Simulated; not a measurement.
# SnSb2C3: one candidate of a structure search, part 3 of 3

The task: take a trial cell of SnSb2C3 to zero force and stress.

DFT PBE, scalar-relativistic, plane waves, PAW. The steps go on from the part before.

**5. A further run, with the input changed**

Contents of input.yaml:

```yaml
crystal:
  lattice:
    - [5.9733881807, 0.0, 0.0]
    - [-2.9866940903, 5.1731059111, 0.0]
    - [0.0, 0.0, 3.2027635785]
  atoms:
    - { symbol: Sn, position: [0.0, 0.0, 0.0] }
    - { symbol: Sb, position: [0.3333333333, 0.6666666667, 0.0] }
    - { symbol: Sb, position: [0.6666666667, 0.3333333333, 0.0] }
    - { symbol: C, position: [0.5, 0.0, 0.5] }
    - { symbol: C, position: [0.5, 0.5, 0.5] }
    - { symbol: C, position: [0.0, 0.5, 0.5] }
basis:
  ecutwfc: "200 eV"
kpoints:
  mp_grid: { grid: [6, 6, 12] }
hamiltonian:
  xc: pbe
  dispersion: d3bj
scf:
  occupations: { method: gaussian, width: 0.1 }
  lower_state_search: light
output:
  forces: true
  eigenvalues: true
  stress: true
relax:
  adjacent_minimum: "off"
  f_tol: 0.01
  max_steps: 80
  cell: { stress_tol: 0.05 }
```

The run is started by

```bash
> dft run input.yaml --threads 1 --pin off --max-ram 2048MiB --backend cpu --events-out ev --progress --plain --runs-dir out
```

Log:

```text
Warning: basis.ecutwfc = 200 eV is below the records' recommended 420 eV, and the density's cutoff is lower with it unless basis.ecutrho_ratio is high enough to keep the records' density cutoff: compare with a run at a higher cutoff
Warning: RAYON_NUM_THREADS=1 ignored (pool sized by the plan → 1); use --threads N
The last accepted step is kept in <dir> (removed where the run ends without a failure and the disk answers)
Engine: dft, aarch64-unknown-linux-gnu
Pseudopotentials: kind: paw
Pseudopotential: Sn, paw, valence charge 14, recommended cutoff 420 eV (normal), Sn.paw
Pseudopotential: Sb, paw, valence charge 15, recommended cutoff 420 eV (normal), Sb.paw
Pseudopotential: C, paw, valence charge 4, recommended cutoff 420 eV (normal), C.paw
Functional definition: PBE
  parameter kappa = 0.804
  parameter beta = 0.06672455060314922
  exchange = pbe_x(kappa = kappa, mu = beta*pi^2/3)
  correlation = pbe_c(beta = beta)
Crystal: 6 atoms, lattice volume = 98.969 Å³
Basis set: ecut = 200 eV, 631 PW (Γ), exchange–correlation on 60×60×30 points (8 copies of the dense FFT grid, shifted against one another)
Bands: 34, of which v1, the nominal top of the filled ones, is band 28 counted from 1 (27 counted from 0)
Symmetry: 24 space group operations
Space group: P6/mmm (ITA 191), of the structure as read, at distance tolerance 4.6e-5 Å
k-points: 49 of 432
Non-local potential: Sn, projectors of the file, l = 0: 2, l = 1: 2, l = 2: 2, l = 3: 2
Non-local potential: Sb, projectors of the file, l = 0: 2, l = 1: 2, l = 2: 2, l = 3: 2
Non-local potential: C, projectors of the file, l = 0: 2, l = 1: 2, l = 2: 1
PAW form: soft (Blöchl's): semilocal exchange-correlation on the pseudo side does not see the compensation charge
PAW one-centre angular grid: Sn, 590 points (default); XC on 64 Gauss nodes
PAW one-centre angular grid: Sb, 590 points (default); XC on 64 Gauss nodes
PAW one-centre angular grid: C, 110 points (default); XC on 64 Gauss nodes
Initial density: superposition of atomic densities (neutral atoms: chi_scale 0, normalization atom), corrected by the library's trained network
Initial wavefunctions: pseudopotential atomic-orbital guess
Functional: x = pbe(κ = 0.804, μ = 0.2195149727645171), c = pbe(β = 0.06672455060314922)
SCF iter   1: F=—  HF=-19709.163809 eV  |F-HF|=—  |Δ(HF+E_count)|=         —  Δρ=7.29e-2  dr2=2.54e0  ethr=1.77e-3  ⟨swp⟩=6.3  Hψ=6716  notcnv=0
preconditioner: auto → Kerker (q_TF=auto, 2.481 Å⁻¹)  [metal: Δε(μ)=0.010 eV  Ē_g=12.415 eV  σ=0.100 eV  W_gap=0.06  n_scr=32 (ndim 8)  ℏωp=22.4 eV  f_vac=0.000  D(μ)=2.81/eV (n_scr^D=14)]
SCF iter   2: F=—  HF=-19707.751908 eV  |F-HF|=—  |Δ(HF+E_count)|=    1.41e0  Δρ=3.41e-2  dr2=5.78e-1  ethr=1.77e-3  ⟨swp⟩=2.0  Hψ=3677  notcnv=0  defer=47
SCF iter   3: F=—  HF=-19707.490961 eV  |F-HF|=—  |Δ(HF+E_count)|=   2.61e-1  Δρ=4.79e-3  dr2=1.54e-2  ethr=1.03e-3  ⟨swp⟩=2.0  Hψ=3238  notcnv=0  defer=47
SCF iter   4: F=—  HF=-19707.488347 eV  |F-HF|=—  |Δ(HF+E_count)|=   2.61e-3  Δρ=5.78e-4  dr2=4.15e-4  ethr=2.76e-5  ⟨swp⟩=2.1  Hψ=2217  notcnv=0  defer=47
SCF iter   5: F=—  HF=-19707.488279 eV  |F-HF|=—  |Δ(HF+E_count)|=   6.81e-5  Δρ=1.39e-4  dr2=2.32e-5  ethr=7.41e-7  ⟨swp⟩=2.0  Hψ=2492  notcnv=0  defer=47
SCF iter   6: F=—  HF=-19707.488484 eV  |F-HF|=—  |Δ(HF+E_count)|=   2.06e-4  Δρ=4.21e-5  dr2=1.99e-6  ethr=4.14e-8  ⟨swp⟩=1.5  Hψ=1735  notcnv=0  defer=47
SCF iter   7: F=—  HF=-19707.488485 eV  |F-HF|=—  |Δ(HF+E_count)|=   1.69e-7  Δρ=1.09e-5  dr2=2.17e-7  ethr=3.56e-9  ⟨swp⟩=2.0  Hψ=2514  notcnv=0  defer=47
SCF iter   8: F=-19707.488485 eV  HF=-19707.488485 eV  |F-HF|=1.40e-8  |Δ(HF+E_count)|=   4.73e-9  Δρ=3.51e-6  dr2=2.79e-8  ethr=1.79e-10  ⟨swp⟩=8.2  Hψ=6167  notcnv=0
SCF 1 converged in 8 iterations: F = -19707.488485 eV  dr2 = 2.79e-8
relax step   1: F+E_penalty+E_count = -19707.48848462 eV  Δ(F+E_penalty+E_count) = +0.000e0 eV  max|allowed force component| = 9.252e-18 eV/Å  Δτ_max = 0.0000 Å  P = -6.969 GPa  Ω = 98.969 Å³  (8 SCF iters, dr2 threshold 1.00e-7 eV, accepted)
[... from here on, the SCF cycles and remarks between the steps are left out, and one step in 2 is shown ...]
relax step   2: F+E_penalty+E_count = -19717.43911382 eV  Δ(F+E_penalty+E_count) = -9.951e0 eV  max|allowed force component| = 9.021e-17 eV/Å  Δτ_max = 0.0000 Å  P = +84.821 GPa  Ω = 91.377 Å³  energy of the carried Pulay correction = +1.199e1 eV  (6 SCF iters, dr2 threshold 6.00e-7 eV, rejected (line search))
relax step   4: F+E_penalty+E_count = -19708.48379584 eV  Δ(F+E_penalty+E_count) = -9.953e-1 eV  max|allowed force component| = 6.322e-17 eV/Å  Δτ_max = 0.0000 Å  P = +1.016 GPa  Ω = 98.326 Å³  energy of the carried Pulay correction = +9.778e-1 eV  (8 SCF iters, accepted)
relax step   6: F+E_penalty+E_count = -19707.49137630 eV  Δ(F+E_penalty+E_count) = +8.683e-1 eV  max|allowed force component| = 5.474e-17 eV/Å  Δτ_max = 0.0000 Å  P = -6.306 GPa  Ω = 98.407 Å³  stress off target by 8.87e0 GPa  SCF on the basis re-selected at this cell (its energy is not comparable with the rows above)  (7 SCF iters)
relax step   8: F+E_penalty+E_count = -19708.57090507 eV  Δ(F+E_penalty+E_count) = -2.867e-1 eV  max|allowed force component| = 7.826e-17 eV/Å  Δτ_max = 0.0000 Å  P = -0.486 GPa  Ω = 97.712 Å³  energy of the carried Pulay correction = +1.062e0 eV  (6 SCF iters, dr2 threshold 6.00e-7 eV, accepted)
relax step  10: F+E_penalty+E_count = -19707.42258114 eV  Δ(F+E_penalty+E_count) = +1.237e0 eV  max|allowed force component| = 3.701e-17 eV/Å  Δτ_max = 0.0000 Å  P = -5.405 GPa  Ω = 97.654 Å³  stress off target by 6.60e0 GPa  SCF on the basis re-selected at this cell (its energy is not comparable with the rows above)  (7 SCF iters)
relax step  12: F+E_penalty+E_count = -19708.41323799 eV  Δ(F+E_penalty+E_count) = +5.944e-2 eV  max|allowed force component| = 3.161e-17 eV/Å  Δτ_max = 0.0000 Å  P = -0.028 GPa  Ω = 97.021 Å³  energy of the carried Pulay correction = +9.794e-1 eV  (6 SCF iters, dr2 threshold 6.00e-7 eV, accepted)
relax step  14: F+E_penalty+E_count = -19708.36793348 eV  Δ(F+E_penalty+E_count) = -8.748e-1 eV  max|allowed force component| = 5.474e-17 eV/Å  Δτ_max = 0.0000 Å  P = +0.006 GPa  Ω = 96.464 Å³  energy of the carried Pulay correction = +8.663e-1 eV  (6 SCF iters, dr2 threshold 6.00e-7 eV, accepted)
relax step  16: F+E_penalty+E_count = -19707.45570979 eV  Δ(F+E_penalty+E_count) = +9.112e-1 eV  max|allowed force component| = 3.778e-17 eV/Å  Δτ_max = 0.0000 Å  P = -3.995 GPa  Ω = 96.465 Å³  stress off target by 4.50e0 GPa  SCF on the basis re-selected at this cell (its energy is not comparable with the rows above)  (7 SCF iters)
relax step  18: F+E_penalty+E_count = -19708.17916324 eV  Δ(F+E_penalty+E_count) = +7.564e-3 eV  max|allowed force component| = 5.782e-17 eV/Å  Δτ_max = 0.0000 Å  P = +0.001 GPa  Ω = 96.007 Å³  energy of the carried Pulay correction = +7.177e-1 eV  (6 SCF iters, dr2 threshold 9.92e-9 eV, accepted)
relax step  20: F+E_penalty+E_count = -19708.14041398 eV  Δ(F+E_penalty+E_count) = -6.423e-1 eV  max|allowed force component| = 3.624e-17 eV/Å  Δτ_max = 0.0000 Å  P = +0.038 GPa  Ω = 95.602 Å³  energy of the carried Pulay correction = +6.379e-1 eV  (6 SCF iters, dr2 threshold 6.00e-7 eV, accepted)
relax step  22: F+E_penalty+E_count = -19708.00864077 eV  Δ(F+E_penalty+E_count) = -5.780e-1 eV  max|allowed force component| = 1.927e-17 eV/Å  Δτ_max = 0.0000 Å  P = -0.002 GPa  Ω = 95.239 Å³  energy of the carried Pulay correction = +5.744e-1 eV  (6 SCF iters, dr2 threshold 6.00e-7 eV, accepted)
relax step  24: F+E_penalty+E_count = -19707.96154458 eV  Δ(F+E_penalty+E_count) = -5.025e-1 eV  max|allowed force component| = 4.587e-17 eV/Å  Δτ_max = 0.0000 Å  P = +0.007 GPa  Ω = 94.925 Å³  energy of the carried Pulay correction = +4.997e-1 eV  (6 SCF iters, dr2 threshold 6.00e-7 eV, accepted)
relax step  26: F+E_penalty+E_count = -19708.04711751 eV  Δ(F+E_penalty+E_count) = -4.779e-1 eV  max|allowed force component| = 8.018e-17 eV/Å  Δτ_max = 0.0000 Å  P = +0.029 GPa  Ω = 94.625 Å³  energy of the carried Pulay correction = +4.755e-1 eV  (6 SCF iters, dr2 threshold 6.00e-7 eV, accepted)
relax step  28: F+E_penalty+E_count = -19707.58860500 eV  Δ(F+E_penalty+E_count) = +4.530e-1 eV  max|allowed force component| = 8.327e-17 eV/Å  Δτ_max = 0.0000 Å  P = -2.269 GPa  Ω = 94.629 Å³  stress off target by 2.60e0 GPa  SCF on the basis re-selected at this cell (its energy is not comparable with the rows above)  (7 SCF iters)
relax step  30: F+E_penalty+E_count = -19707.51797051 eV  Δ(F+E_penalty+E_count) = +4.799e-1 eV  max|allowed force component| = 1.773e-17 eV/Å  Δτ_max = 0.0000 Å  P = -1.635 GPa  Ω = 94.373 Å³  stress off target by 1.85e0 GPa  SCF on the basis re-selected at this cell (its energy is not comparable with the rows above)  (7 SCF iters)
relax step  32: F+E_penalty+E_count = -19707.54949583 eV  Δ(F+E_penalty+E_count) = +2.608e-1 eV  max|allowed force component| = 2.159e-17 eV/Å  Δτ_max = 0.0000 Å  P = -1.502 GPa  Ω = 94.191 Å³  stress off target by 1.77e0 GPa  SCF on the basis re-selected at this cell (its energy is not comparable with the rows above)  (7 SCF iters)
relax step  34: F+E_penalty+E_count = -19707.62476187 eV  Δ(F+E_penalty+E_count) = +1.899e-1 eV  max|allowed force component| = 8.095e-17 eV/Å  Δτ_max = 0.0000 Å  P = -1.579 GPa  Ω = 94.026 Å³  stress off target by 1.91e0 GPa  SCF on the basis re-selected at this cell (its energy is not comparable with the rows above)  (6 SCF iters)
relax step  36: F+E_penalty+E_count = -19707.77036156 eV  Δ(F+E_penalty+E_count) = +1.320e-1 eV  max|allowed force component| = 5.551e-17 eV/Å  Δτ_max = 0.0000 Å  P = -0.307 GPa  Ω = 93.935 Å³  energy of the carried Pulay correction = +1.449e-1 eV  (6 SCF iters, dr2 threshold 6.00e-7 eV, accepted)
relax step  38: F+E_penalty+E_count = -19707.64114857 eV  Δ(F+E_penalty+E_count) = +1.647e-1 eV  max|allowed force component| = 6.553e-17 eV/Å  Δτ_max = 0.0000 Å  P = -1.574 GPa  Ω = 93.913 Å³  stress off target by 1.91e0 GPa  SCF on the basis re-selected at this cell (its energy is not comparable with the rows above)  (6 SCF iters)
relax step  40: F+E_penalty+E_count = -19707.89466737 eV  Δ(F+E_penalty+E_count) = -6.891e-2 eV  max|allowed force component| = 1.619e-17 eV/Å  Δτ_max = 0.0000 Å  P = -0.127 GPa  Ω = 93.755 Å³  energy of the carried Pulay correction = +2.525e-1 eV  (6 SCF iters, dr2 threshold 6.00e-7 eV, accepted)
relax step  42: F+E_penalty+E_count = -19707.63633898 eV  Δ(F+E_penalty+E_count) = +2.810e-1 eV  max|allowed force component| = 3.547e-17 eV/Å  Δτ_max = 0.0000 Å  P = -1.378 GPa  Ω = 93.741 Å³  stress off target by 1.64e0 GPa  SCF on the basis re-selected at this cell (its energy is not comparable with the rows above)  (7 SCF iters)
relax step  44: F+E_penalty+E_count = -19707.87736303 eV  Δ(F+E_penalty+E_count) = +6.970e-3 eV  max|allowed force component| = 4.549e-17 eV/Å  Δτ_max = 0.0000 Å  P = +0.000 GPa  Ω = 93.591 Å³  energy of the carried Pulay correction = +2.403e-1 eV  (6 SCF iters, dr2 threshold 1.02e-8 eV, accepted)
relax step  46: F+E_penalty+E_count = -19707.82636128 eV  Δ(F+E_penalty+E_count) = -1.914e-1 eV  max|allowed force component| = 5.320e-17 eV/Å  Δτ_max = 0.0000 Å  P = +0.001 GPa  Ω = 93.472 Å³  energy of the carried Pulay correction = +1.909e-1 eV  (6 SCF iters, dr2 threshold 6.00e-7 eV, accepted)
relax step  48: F+E_penalty+E_count = -19707.67595766 eV  Δ(F+E_penalty+E_count) = -1.152e-1 eV  max|allowed force component| = 3.585e-17 eV/Å  Δτ_max = 0.0000 Å  P = -0.001 GPa  Ω = 93.400 Å³  energy of the carried Pulay correction = +1.150e-1 eV  (6 SCF iters, dr2 threshold 6.00e-7 eV, accepted)
relax step  50: F+E_penalty+E_count = -19707.67188834 eV  Δ(F+E_penalty+E_count) = -1.079e-1 eV  max|allowed force component| = 4.780e-17 eV/Å  Δτ_max = 0.0000 Å  P = +0.001 GPa  Ω = 93.334 Å³  energy of the carried Pulay correction = +1.077e-1 eV  (6 SCF iters, dr2 threshold 6.00e-7 eV, accepted)
relax step  52: F+E_penalty+E_count = -19707.57374138 eV  Δ(F+E_penalty+E_count) = -6.754e-2 eV  max|allowed force component| = 3.469e-17 eV/Å  Δτ_max = 0.0000 Å  P = +0.001 GPa  Ω = 93.292 Å³  energy of the carried Pulay correction = +6.748e-2 eV  (6 SCF iters, dr2 threshold 5.80e-7 eV, accepted)
relax step  54: F+E_penalty+E_count = -19707.60834376 eV  Δ(F+E_penalty+E_count) = -7.854e-2 eV  max|allowed force component| = 4.009e-17 eV/Å  Δτ_max = 0.0000 Å  P = +0.242 GPa  Ω = 93.243 Å³  energy of the carried Pulay correction = +7.849e-2 eV  (6 SCF iters, dr2 threshold 6.00e-7 eV, accepted)
relax step  56: F+E_penalty+E_count = -19707.58068851 eV  Δ(F+E_penalty+E_count) = -8.883e-3 eV  max|allowed force component| = 2.544e-17 eV/Å  Δτ_max = 0.0000 Å  P = +0.000 GPa  Ω = 93.260 Å³  energy of the carried Pulay correction = +5.082e-2 eV  (6 SCF iters, dr2 threshold 1.66e-8 eV, accepted)
relax step  58: F+E_penalty+E_count = -19707.62224721 eV  Δ(F+E_penalty+E_count) = -5.433e-2 eV  max|allowed force component| = 3.392e-17 eV/Å  Δτ_max = 0.0000 Å  P = +0.003 GPa  Ω = 93.227 Å³  energy of the carried Pulay correction = +5.426e-2 eV  (6 SCF iters, dr2 threshold 6.00e-7 eV, accepted)
relax step  60: F+E_penalty+E_count = -19707.64094262 eV  Δ(F+E_penalty+E_count) = -4.958e-2 eV  max|allowed force component| = 1.311e-17 eV/Å  Δτ_max = 0.0000 Å  P = -0.152 GPa  Ω = 93.196 Å³  energy of the carried Pulay correction = +4.951e-2 eV  (6 SCF iters, dr2 threshold 6.00e-7 eV, accepted)
relax step  62: F+E_penalty+E_count = -19707.59341612 eV  Δ(F+E_penalty+E_count) = +7.155e-2 eV  max|allowed force component| = 3.007e-17 eV/Å  Δτ_max = 0.0000 Å  P = -0.469 GPa  Ω = 93.181 Å³  stress off target by 5.59e-1 GPa  SCF on the basis re-selected at this cell (its energy is not comparable with the rows above)  (6 SCF iters)
relax step  64: F+E_penalty+E_count = -19707.64108000 eV  Δ(F+E_penalty+E_count) = +3.374e-2 eV  max|allowed force component| = 4.240e-17 eV/Å  Δτ_max = 0.0000 Å  P = -0.047 GPa  Ω = 93.152 Å³  energy of the carried Pulay correction = +4.760e-2 eV  (6 SCF iters, dr2 threshold 1.57e-7 eV, accepted)
relax step  66: F+E_penalty+E_count = -19707.65473949 eV  Δ(F+E_penalty+E_count) = -5.528e-2 eV  max|allowed force component| = 3.392e-17 eV/Å  Δτ_max = 0.0000 Å  P = +0.001 GPa  Ω = 93.118 Å³  energy of the carried Pulay correction = +5.522e-2 eV  (6 SCF iters, dr2 threshold 6.00e-7 eV, accepted)
relax step  68: F+E_penalty+E_count = -19707.67510472 eV  Δ(F+E_penalty+E_count) = -4.969e-2 eV  max|allowed force component| = 3.469e-17 eV/Å  Δτ_max = 0.0000 Å  P = -0.154 GPa  Ω = 93.087 Å³  energy of the carried Pulay correction = +4.963e-2 eV  (6 SCF iters, dr2 threshold 5.95e-7 eV, accepted)
relax step  70: F+E_penalty+E_count = -19707.65120792 eV  Δ(F+E_penalty+E_count) = +4.483e-2 eV  max|allowed force component| = 1.156e-17 eV/Å  Δτ_max = 0.0000 Å  P = -0.445 GPa  Ω = 93.074 Å³  stress off target by 5.17e-1 GPa  SCF on the basis re-selected at this cell (its energy is not comparable with the rows above)  (6 SCF iters)
relax step  72: F+E_penalty+E_count = -19707.69650860 eV  Δ(F+E_penalty+E_count) = +3.204e-2 eV  max|allowed force component| = 3.932e-17 eV/Å  Δτ_max = 0.0000 Å  P = -0.044 GPa  Ω = 93.046 Å³  energy of the carried Pulay correction = +4.525e-2 eV  (6 SCF iters, dr2 threshold 1.43e-7 eV, accepted)
relax step  74: F+E_penalty+E_count = -19707.68664843 eV  Δ(F+E_penalty+E_count) = +1.487e-2 eV  max|allowed force component| = 3.585e-17 eV/Å  Δτ_max = 0.0000 Å  P = -0.462 GPa  Ω = 93.043 Å³  stress off target by 5.25e-1 GPa  SCF on the basis re-selected at this cell (its energy is not comparable with the rows above)  (6 SCF iters)
relax step  76: F+E_penalty+E_count = -19707.71162572 eV  Δ(F+E_penalty+E_count) = +2.908e-2 eV  max|allowed force component| = 7.401e-17 eV/Å  Δτ_max = 0.0000 Å  P = -0.534 GPa  Ω = 93.009 Å³  stress off target by 5.90e-1 GPa  SCF on the basis re-selected at this cell (its energy is not comparable with the rows above)  (6 SCF iters)
relax step  78: F+E_penalty+E_count = -19707.69636631 eV  Δ(F+E_penalty+E_count) = +7.474e-2 eV  max|allowed force component| = 5.513e-17 eV/Å  Δτ_max = 0.0000 Å  P = -0.495 GPa  Ω = 92.972 Å³  stress off target by 5.71e-1 GPa  SCF on the basis re-selected at this cell (its energy is not comparable with the rows above)  (6 SCF iters)
relax step  80: F+E_penalty+E_count = -19707.77418109 eV  Δ(F+E_penalty+E_count) = -2.201e-2 eV  max|allowed force component| = 3.816e-17 eV/Å  Δτ_max = 0.0000 Å  P = -0.048 GPa  Ω = 92.924 Å³  energy of the carried Pulay correction = +7.773e-2 eV  (6 SCF iters, accepted)
Step failed. What follows is not a result of the run: it is the report of the last solve that finished, which converged after 6 SCF iterations.
Free energy (F): -19707.774181 eV
Harris-Foulkes:  -19707.774181 eV  (|F-HF|=3.64e-12)
Internal energy: -19707.757210 eV  (E = F + TS)
E sigma→0 (E₀):  -19707.765696 eV
Entropy (-TS):   -0.016971 eV (-2.828 meV/atom)
Fermi energy:    12.530822 eV
--- Per-component energies (eV) ---
  E_band       = -301.547235
  E_kinetic    = 937.950645
  E_local      = -3759.670572  (includes V_loc(G=0)·N_el)
  E_nonlocal   = 705.845212
  E_hartree    = 1818.874578
  E_xc         = -819.337225
  E_vxc        = -486.158149  (∫ρ·V_xc dr)
  E_paw        = -13550.594454  (= ΣΔE_a)
  E_vpaw       = -1337.263595  (= ΣTr[D̂ρ^β])
  E_aug_tail   = 0.000125  (compensation charges beyond the density's cutoff)
  E_ewald      = -5038.734322
  E_disp       = -2.091197  (pairwise vdW)
  E_smearing   = -0.016971  (= −TS)
  E_closure    = 0.000000  (closes the sum)
  Σ components = -19707.774181   (vs F -19707.774181, Δ=0.00e0)
--- Forces (eV/Å), atoms counted from 1 ---
  atom   1  Sn    -0.00000000    -0.00000000     0.00000000
  atom   2  Sb     0.00000000    -0.00000000    -0.00000000
  atom   3  Sb    -0.00000000     0.00000000     0.00000000
  atom   4  C     -0.00000000     0.00000000     0.00000000
  atom   5  C      0.00000000     0.00000000    -0.00000000
  atom   6  C     -0.00000000    -0.00000000     0.00000000
  max |Σ_I F_I| component: 1.16e-29 eV/Å
--- Stress (GPa, compression-positive) ---
     -258.127364      -0.000000       0.000000
       -0.000000    -258.127364      -0.000000
        0.000000      -0.000000    -260.624866
  P = ⅓ Tr σ = -258.9599 GPa (-2589.599 kbar)
--- Band table (eV; the first three rows and the last of 49) ---
[... 4 lines left out ...]
End of that report.
this run last wrote the structure of step 80 to <dir>
Error: variable-cell relaxation did not converge after 80 `relax_step` rows, as none of its last 28 fresh-basis SCF(s) at a relaxed cell met both thresholds with a finite energy. The last misses `relax.cell.stress_tol`: largest allowed force component 5.51e-17 eV/Å (`relax.f_tol` 1.00e-2 eV/Å), stress off the target on the free part of the cell 5.71e-1 GPa (`relax.cell.stress_tol` 5.00e-2 GPa), F+E_penalty+E_count -19707.69636631 eV. The closest is row 51, whose structure comes with this error. Larger ratio of force or stress to its threshold at each such SCF whose figures are numbers: 177.417, 131.972, 112.043, 89.958, 73.517, 65.105, 59.130, 54.120, 52.021, 37.007, 35.442, 38.260, 38.118, 32.878, 27.022, 17.135, 15.681, 9.630, 11.363, 12.053, 10.942, 11.182, 11.308, 9.758, 10.334, 10.491, 11.794, 11.424. The dense FFT grid had 30×30×15 points at the cell where the steps before the first such SCF started and at every such SCF. After the last such SCF `relax.max_steps` ran out. If the threshold ratios fall while the rows' cell is stable, continue in a new run from this error's structure with a larger `relax.max_steps`. Ratios that fall only as the cell collapses won't converge, and for ratios that don't fall see `relax.cell`. Where this run's directory can be resumed (`checkpoint.write`), a resume goes on for up to `relax.max_steps` more
  cell:  # Å, volume = 93.3335 Å³
    - [5.8664182422275255, -2.8350571866876833e-11, -4.4365495007767175e-18]
    - [-2.933209121089211, 5.080467227007665, 2.218274750369715e-18]
    - [-2.3787536864390015e-18, -4.525669998956157e-32, 3.1315624153720365]
  atoms:
    - { symbol: Sn, position: [-1.5622955674681874e-33, -1.597107539316277e-33, -2.161369533481257e-38] }
    - { symbol: Sb, position: [0.3333333333333334, 0.6666666666666669, 6.094946144994861e-33] }
    - { symbol: Sb, position: [0.6666666666666667, 0.33333333333333337, -6.066679324819793e-33] }
    - { symbol: C, position: [0.5, 1.1358239040939244e-30, 0.5] }
    - { symbol: C, position: [0.5, 0.5, 0.5] }
    - { symbol: C, position: [2.027432743648391e-19, 0.5, 0.5] }
```

Wall time 3.7 min (1 thread of Arm Neoverse V2, shared host); peak memory 0.35 GiB.

**6. Reading the log**

The relaxation ended unconverged: on a basis chosen afresh at the relaxed cell, the thresholds were not met. Its message: «variable-cell relaxation did not converge after 80 `relax_step` rows, as none of its last 28 fresh-basis SCF(s) at a relaxed cell met both thresholds with a finite energy. The last misses `relax.cell.stress_tol`: largest allowed force component 5.51e-17 eV/Å (`relax.f_tol` 1.00e-2 eV/Å) ...»

The suspect setting: basis.ecutwfc is 200 eV. The residual comes back each time the basis is chosen anew, a sign of basis-set (Pulay) error or of a tolerance that is too tight.

Remedy: set basis.ecutwfc to 420.

**7. What came out**

The summary covers parts 1 to 3. Changes of volume or cell count from the first structure of part 1.

| quantity | value |
| --- | --- |
| symmetry at the end (tolerance 0.05 Å) | space group P6/mmm (No. 191) |
| conventional cell | a = 6.025 Å, b = 6.025 Å, c = 3.139 Å, α = 90.00°, β = 90.00°, γ = 120.00° |
| volume | 16.44 Å³/atom |
| energy over the elements, grey Sn | +1.97 eV/atom |
| gap on the mesh | none (metal) |

What this shows: The space group P6/mmm (No. 191) is kept, and the volume per atom shrinks by 15.5 % from the first guess. The formation energy is positive, so the separate elements lie lower. No finished test with a distortion of lower symmetry is shown, so the end may be a saddle point. The runs treat Sb without spin-orbit coupling.
